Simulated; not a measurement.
# Mg2H3: from a guess to a relaxed structure, part 4 of 4

The task: take a trial cell of Mg2H3 to zero force and stress.

DFT PBE, scalar-relativistic, plane waves, PAW. Earlier steps stand in the parts before.

## Step 5: Changing settings: n_extra_bands 32

The input, input.yaml:

```yaml
crystal:
  lattice:
    - [5.2130561485, 0.0, 0.0]
    - [-2.6065280742, 4.514639056, 0.0]
    - [0.0, 0.0, 8.6068305054]
  atoms:
    - { symbol: Mg, position: [0.3333333333, 0.6666666667, 0.0] }
    - { symbol: Mg, position: [0.6666666667, 0.3333333333, 0.0] }
    - { symbol: Mg, position: [0.0, 0.0, 0.5] }
    - { symbol: Mg, position: [0.0, 0.0, 0.0] }
    - { symbol: H, position: [0.333607829, 0.0, 0.1087420181] }
    - { symbol: H, position: [0.0, 0.333607829, 0.1087420181] }
    - { symbol: H, position: [0.666392171, 0.666392171, 0.1087420181] }
    - { symbol: H, position: [0.0, 0.666392171, 0.8912579819] }
    - { symbol: H, position: [0.666392171, 0.0, 0.8912579819] }
    - { symbol: H, position: [0.333607829, 0.333607829, 0.8912579819] }
basis:
  ecutwfc: 420
kpoints:
  mp_grid: { grid: [6, 6, 4] }
hamiltonian:
  xc: pbe
scf:
  occupations: { method: gaussian, width: 0.02 }
  n_extra_bands: 32
output:
  forces: true
  eigenvalues: true
  stress: true
```

Command:

```bash
> dft run input.yaml --threads 1 --pin off --max-ram 2560MiB --backend cpu --events-out ev --progress --plain --runs-dir out
```

Standard output (excerpt; [...] marks lines left out):

```text
Warning: RAYON_NUM_THREADS=1 ignored (pool sized by the plan → 1); use --threads N
scf.n_extra_bands = 32 over 23 filled bands (N_el = 46.0): the run solves 55 bands
[...]
Pseudopotentials: kind: paw
Pseudopotential: Mg, paw, valence charge 10, recommended cutoff 420 eV (normal), Mg.paw
Pseudopotential: H, paw, valence charge 1, recommended cutoff 420 eV (normal), H.paw
Functional definition: PBE
[...]
Crystal: 10 atoms, lattice volume = 202.562 Å³
[...]
  atom   5  H     -0.00095733     0.00000000    -0.00040806
  atom   6  H      0.00047867    -0.00082908    -0.00040806
  atom   7  H      0.00047867     0.00082908    -0.00040806
  atom   8  H     -0.00047867     0.00082908     0.00040806
[...]
--- Stress (GPa, compression-positive) ---
        0.008436       0.000000      -0.000000
        0.000000       0.008436       0.000000
       -0.000000       0.000000       0.041223
  P = ⅓ Tr σ = 0.0194 GPa (0.194 kbar)
--- Band table (eV; the first three rows and the last of 24) ---
[...]
```

Run time: 9.3 s. Hardware: 1 thread of Arm Neoverse V2, shared host; peak memory 0.49 GiB.

```csv
run,ending,energy change,pressure (GPa),gap (eV),force (eV/Å),cycles,time
step 4,converged,0,0.0,1.72,0.00,-,48 s
variant,converged,0.0 meV/atom,0.0,1.72,0.00,6,9.3 s
```

The changed band count doesn't alter the result here (within 0.5 meV/atom).

## Step 6: Results

The summary covers parts 1 to 4. Changes of volume or cell count from the first structure of part 1.

| quantity | value |
| --- | --- |
| symmetry at the end (tolerance 0.02 Å) | space group P-31m (No. 162) |
| conventional cell | a = 5.213 Å, b = 5.213 Å, c = 8.607 Å, α = 90.00°, β = 90.00°, γ = 120.00° |
| volume | 20.26 Å³/atom |
| energy over the elements (uncorrected; H, N, O, F and Cl as molecules) | +0.03 eV/atom |
| gap on the mesh | 1.72 eV |

**Reading.** The space group P-31m (No. 162) is kept, and the volume per atom grows by 152.4 % from the first guess. The formation energy of this structure is too near zero to say whether it is bound against the elements. No finished test with a distortion of lower symmetry is shown, so the end may be a saddle point.
